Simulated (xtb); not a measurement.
# C3H4BNS (SMILES CB1N=C=CS1): a chain of runs, part 2 of 3

xtb 6.7.1 later snapshot.

### Step 3. C2H6Si: a structure relaxation at GFN2-xTB (ALPB thf) (run 2)

The input, struc.tmol:

```
$coord
     -1.348697535145      1.644439673649     -1.980999896445  c
     -0.134737472686      1.346429863796      0.199555078760  c
      1.059380465465     -1.761224748151      1.322997259851  si
     -1.711524951074      0.062360962113     -3.238801604996  h
     -2.034668118385      3.474450452737     -2.610656641171  h
      0.168941515542      3.008443990404      1.374964728278  h
      3.847104444513     -1.689226182803      1.689037210191  h
      0.422164816241     -3.727295808212     -0.580712838097  h
     -0.100533429830     -2.445872523103      3.792113414287  h
$end
```

Command:

```sh
$ xtb struc.tmol --gfn 2 --alpb thf -c 0 --opt tight > xtb.out 2> xtb.err
```

Log:

```text
* xtb version 6.7.1
   ID    Z sym.   atoms
    1    6 c      1, 2
    2   14 si     3
    3    1 h      4-9

           -------------------------------------------------
          |                Calculation Setup                |
           -------------------------------------------------

          program call               : xtb struc.tmol --gfn 2 --alpb thf -c 0 --opt tight
          coordinate file            : struc.tmol
          omp threads                :                     1

           -------------------------------------------------
          |                 G F N 2 - x T B                 |
           -------------------------------------------------

      * Hamiltonian:
        H0-scaling (s, p, d)           1.850000    2.230000    2.230000
        zeta-weighting                 0.500000
      * Dispersion:
        s8                             2.700000
        a1                             0.520000
        a2                             5.000000
        s9                             5.000000
      * Repulsion:
        kExp                           1.500000    1.000000
        rExp                           1.000000
      * Coulomb:
        alpha                          2.000000
        third order                    shell-resolved
        anisotropic                    true
        a3                             3.000000
        a5                             4.000000
        cn-shift                       1.200000
        cn-exp                         4.000000
        max-rad                        5.000000

      * Solvation model:               ALPB
        Solvent                        thf
        Parameter file                 internal GFN2-xTB/ALPB
        Dielectric constant                7.6000E+00
        Reference state                gsolv [1 M gas/solution]
        Free energy shift                  5.3248E-03 Eh       3.3414E+00 kcal/mol
        Temperature                        2.9815E+02 K
        Density                            8.8300E-01 kg/L
        Solvent mass                       7.2106E+01 g/mol
        Interaction kernel             P16
        Born radius scaling (c1)           1.7311E+00
        Born radii integrator          GBOBC
        Born offset                        0.0000E+00 a0       0.0000E+00 AA
        H-bond correction              true
        Ion screening                  false
        Surface tension                    1.0000E-05 Eh       1.5569E+01 dyn/cm
        Grid points                               230 per atom

          ...................................................
          :                      SETUP                      :
          :.................................................:
          :  # basis functions                  24          :
          :  # atomic orbitals                  23          :
          :  # shells                           13          :
          :  # electrons                        18          :
          :  max. iterations                   250          :
          :  Hamiltonian                  GFN2-xTB          :
          :  restarted?                      false          :
          :  GBSA solvation                   true          :
          :  PC potential                    false          :
          :  electronic temp.          300.0000000     K    :
          :  accuracy                    1.0000000          :
          :  -> integral cutoff          0.2500000E+02      :
          :  -> integral neglect         0.1000000E-07      :
          :  -> SCF convergence          0.1000000E-05 Eh   :
          :  -> wf. convergence          0.1000000E-03 e    :
          :  Broyden damping             0.4000000          :
          :  net charge                          0          :
          :  unpaired electrons                  0          :
          ...................................................

 iter      E             dE          RMSdq      gap      omega  full diag
   1     -9.1061751 -0.910618E+01  0.535E+00    4.94       0.0  T
   2     -9.1605258 -0.543508E-01  0.249E+00    4.60       1.0  T
   3     -9.1618132 -0.128739E-02  0.148E+00    4.50       1.0  T
[... 9 lines of this table left out ...]
  13     -9.1629835 -0.159872E-13  0.543E-05    4.51     613.4  T

   *** convergence criteria satisfied after 13 iterations ***

         #    Occupation            Energy/Eh            Energy/eV
      -------------------------------------------------------------
         1        2.0000           -0.7194846             -19.5782
       ...           ...                  ...                  ...
         3        2.0000           -0.5382671             -14.6470
         4        2.0000           -0.4944669             -13.4551
         5        2.0000           -0.4576922             -12.4544
[... 8 lines of this table left out ...]
        14                         -0.0724514              -1.9715
       ...                                ...                  ...
        23                          0.6456192              17.5682
      -------------------------------------------------------------
                  HL-Gap            0.1657092 Eh            4.5092 eV
             Fermi-level           -0.3191430 Eh           -8.6843 eV

[... 12 lines left out ...]
         :: total energy              -9.023817839292 Eh    ::
[... 38 lines left out ...]
          :   energy convergence         0.1000000E-05 Eh   :
          :   grad. convergence          0.8000000E-03 Eh/α :
[... 26 lines left out ...]
 * total energy  :    -9.0238178 Eh     change       -0.5304202E-11 Eh
[... 16 lines left out ...]
 * total energy  :    -9.0245292 Eh     change       -0.7113770E-03 Eh
[... 16 lines left out ...]
 * total energy  :    -9.0246399 Eh     change       -0.1107184E-03 Eh
[... 18 lines left out ...]
 * total energy  :    -9.0246547 Eh     change       -0.1478627E-04 Eh
[... 17 lines left out ...]
 * total energy  :    -9.0246565 Eh     change       -0.1740751E-05 Eh
[... 16 lines left out ...]
 * total energy  :    -9.0246566 Eh     change       -0.1488038E-06 Eh
[... 4 lines left out ...]
   *** GEOMETRY OPTIMIZATION CONVERGED AFTER 6 ITERATIONS ***
[... 2 lines left out ...]
 total energy gain   :        -0.0008388 Eh       -0.5263 kcal/mol
[... 15 lines left out ...]
 final structure:
[... 31 lines left out ...]
          |                Final Singlepoint                |
[... 18 lines left out ...]
          :  -> SCF convergence          0.1000000E-05 Eh   :
          :  -> wf. convergence          0.1000000E-03 e    :
[... 10 lines left out ...]
   *** convergence criteria satisfied after 3 iterations ***
[... 16 lines left out ...]
 SCC (total)                   0 d,  0 h,  0 min,  0.001 sec
 SCC setup                      ...        0 min,  0.000 sec (  6.181%)
 Dispersion                     ...        0 min,  0.000 sec (  0.903%)
 classical contributions        ...        0 min,  0.000 sec (  0.340%)
 integral evaluation            ...        0 min,  0.000 sec ( 21.198%)
 iterations                     ...        0 min,  0.000 sec ( 28.756%)
 molecular gradient             ...        0 min,  0.001 sec ( 38.745%)
 printout                       ...        0 min,  0.000 sec (  3.340%)

         :::::::::::::::::::::::::::::::::::::::::::::::::::::
         ::                     SUMMARY                     ::
         :::::::::::::::::::::::::::::::::::::::::::::::::::::
         :: total energy              -9.024656611196 Eh    ::
         :: w/o Gsasa/hb/shift        -9.020082616878 Eh    ::
         :: gradient norm              0.000090824275 Eh/a0 ::
         :: HOMO-LUMO gap              4.541393592833 eV    ::
         ::.................................................::
         :: SCC energy                -9.169681291984 Eh    ::
         :: -> isotropic ES            0.012810108450 Eh    ::
         :: -> anisotropic ES          0.004038457448 Eh    ::
         :: -> anisotropic XC          0.008993875702 Eh    ::
         :: -> dispersion             -0.004401410101 Eh    ::
         :: -> Gsolv                  -0.004485285260 Eh    ::
         ::    -> Gelec                0.000088709059 Eh    ::
         ::    -> Gsasa               -0.008413547006 Eh    ::
         ::    -> Ghb                 -0.001485262757 Eh    ::
         ::    -> Gshift               0.005324815444 Eh    ::
         :: repulsion energy           0.145024680787 Eh    ::
         :: add. restraining           0.000000000000 Eh    ::
         :: total charge              -0.000000000000 e     ::
         :::::::::::::::::::::::::::::::::::::::::::::::::::::

           -------------------------------------------------
          |                Property Printout                |
           -------------------------------------------------

    * Orbital Energies and Occupations

         #    Occupation            Energy/Eh            Energy/eV
      -------------------------------------------------------------
         1        2.0000           -0.7199231             -19.5901
         2        2.0000           -0.6019513             -16.3799
         3        2.0000           -0.5374453             -14.6246
[... 16 lines of this table left out ...]
        20                          0.5620734              15.2948
       ...                                ...                  ...
        23                          0.6866622              18.6850
      -------------------------------------------------------------
                  HL-Gap            0.1668931 Eh            4.5414 eV
             Fermi-level           -0.3158965 Eh           -8.5960 eV

     #   Z          covCN         q      C6AA      α(0)
     1   6          2.848    -0.082    30.034     8.982
     2   6          2.783    -0.133    31.376     9.175
     3  14          3.643     0.458    98.627    19.044
[... 5 lines of this table left out ...]
     9   1          0.916    -0.117     6.213     3.899

 Mol. C6AA /au·bohr⁶  :       1093.749884
 Mol. C8AA /au·bohr⁸  :      34246.969174
 Mol. α(0) /au        :         56.295052

Wiberg/Mayer (AO) data.
largest (>0.10) Wiberg bond orders for each atom

 ---------------------------------------------------------------------------
     #   Z sym  total        # sym  WBO       # sym  WBO       # sym  WBO
 ---------------------------------------------------------------------------
     1   6      3.991 --     2      1.995     4      0.980     5      0.974
     2   6      3.973 --     1      1.995     6      0.973     3      0.924
     3  14      3.657 --     2      0.924     8      0.895     9      0.891
                             7      0.891
     4   1      0.999 --     1      0.980
     5   1      0.998 --     1      0.974
     6   1      0.999 --     2      0.973
     7   1      0.986 --     3      0.891
     8   1      0.987 --     3      0.895
     9   1      0.986 --     3      0.891
 ---------------------------------------------------------------------------

Topologies differ in total number of bonds
Writing topology from bond orders to xtbtopo.mol

molecular dipole:
                 x           y           z       tot (Debye)
 q only:       -0.004       0.005      -0.005
   full:       -0.072       0.154      -0.080       0.477
molecular quadrupole (traceless):
                xx          xy          yy          xz          yz          zz
 q only:       -0.248      -0.046       0.129       0.249       0.103       0.120
  q+dip:       -1.124      -0.020       0.559       1.032       0.767       0.566
   full:       -0.667      -0.001       0.452       0.509       0.498       0.215

           -------------------------------------------------
          |                Geometry Summary                 |
           -------------------------------------------------

      molecular mass/u    :       58.1546150
   center of mass at/Å    :        0.1140766      -0.1479068       0.1431599
  moments of inertia/u·Å² :        0.1426125E+02   0.9835533E+02   0.1068512E+03
rotational constants/cm⁻¹ :        0.1182059E+01   0.1713952E+00   0.1577673E+00

 * 8 selected distances

     #   Z          #   Z                                           value/Å
     1   6          2   6                                         1.3246159
     2   6          3  14                                         1.8808511 (max)
     1   6          4   1                                         1.0783928 (min)
     1   6          5   1                                         1.0802046
     2   6          6   1                                         1.0850352
     3  14          7   1                                         1.4705394
     3  14          8   1                                         1.4663757
     3  14          9   1                                         1.4705332

 * 4 distinct bonds (by element types)

   Z      Z             #   av. dist./Å        max./Å        min./Å
   1 H    6 C           3     1.0812109     1.0850352     1.0783928
   6 C    6 C           1     1.3246159     1.3246159     1.3246159
   1 H   14 Si          3     1.4691494     1.4705394     1.4663757
   6 C   14 Si          1     1.8808511     1.8808511     1.8808511

optimized geometry written to: xtbopt.tmol

           -------------------------------------------------
          | TOTAL ENERGY               -9.024656611196 Eh   |
          | GRADIENT NORM               0.000090824275 Eh/α |
          | HOMO-LUMO GAP               4.541393592833 eV   |
           -------------------------------------------------

------------------------------------------------------------------------
------------------------------------------------------------------------
 total:
 * wall-time:     0 d,  0 h,  0 min,  0.023 sec
 *  cpu-time:     0 d,  0 h,  0 min,  0.023 sec
 * ratio c/w:     1.000 speedup
 SCF:
 * wall-time:     0 d,  0 h,  0 min,  0.003 sec
 *  cpu-time:     0 d,  0 h,  0 min,  0.003 sec
 * ratio c/w:     1.000 speedup
 ANC optimizer:
 * wall-time:     0 d,  0 h,  0 min,  0.014 sec
 *  cpu-time:     0 d,  0 h,  0 min,  0.014 sec
 * ratio c/w:     1.000 speedup
```

Standard error:

```text
normal termination of xtb
```

Run time: 0.033 s. Hardware: 1 thread of Arm Neoverse V2, shared host.

Step by step:

```
step  energy from the first frame kept (eV)
   0                                 0.0000
   1                                -0.0194
   2                                -0.0224
   3                                -0.0228
   4                                -0.0228
   5                                -0.0228
```

After the run. Bond lengths: C1–C2 1.325 Å, C2–Si3 1.881 Å, C1–H4 1.078 Å, C1–H5 1.080 Å, C2–H6 1.085 Å, Si3–H7 1.471 Å, Si3–H8 1.466 Å, Si3–H9 1.471 Å. Some angles: C1–C2–Si3 125.4°, C1–C2–H6 118.1°, Si3–C2–H6 116.5°, C2–C1–H4 121.6°, C2–C1–H5 122.7°, C2–Si3–H7 109.1°, C2–Si3–H8 110.7°, C2–Si3–H9 109.1°, H4–C1–H5 115.7°, H7–Si3–H8 109.5°.

(Continued in part 3 of 3.)
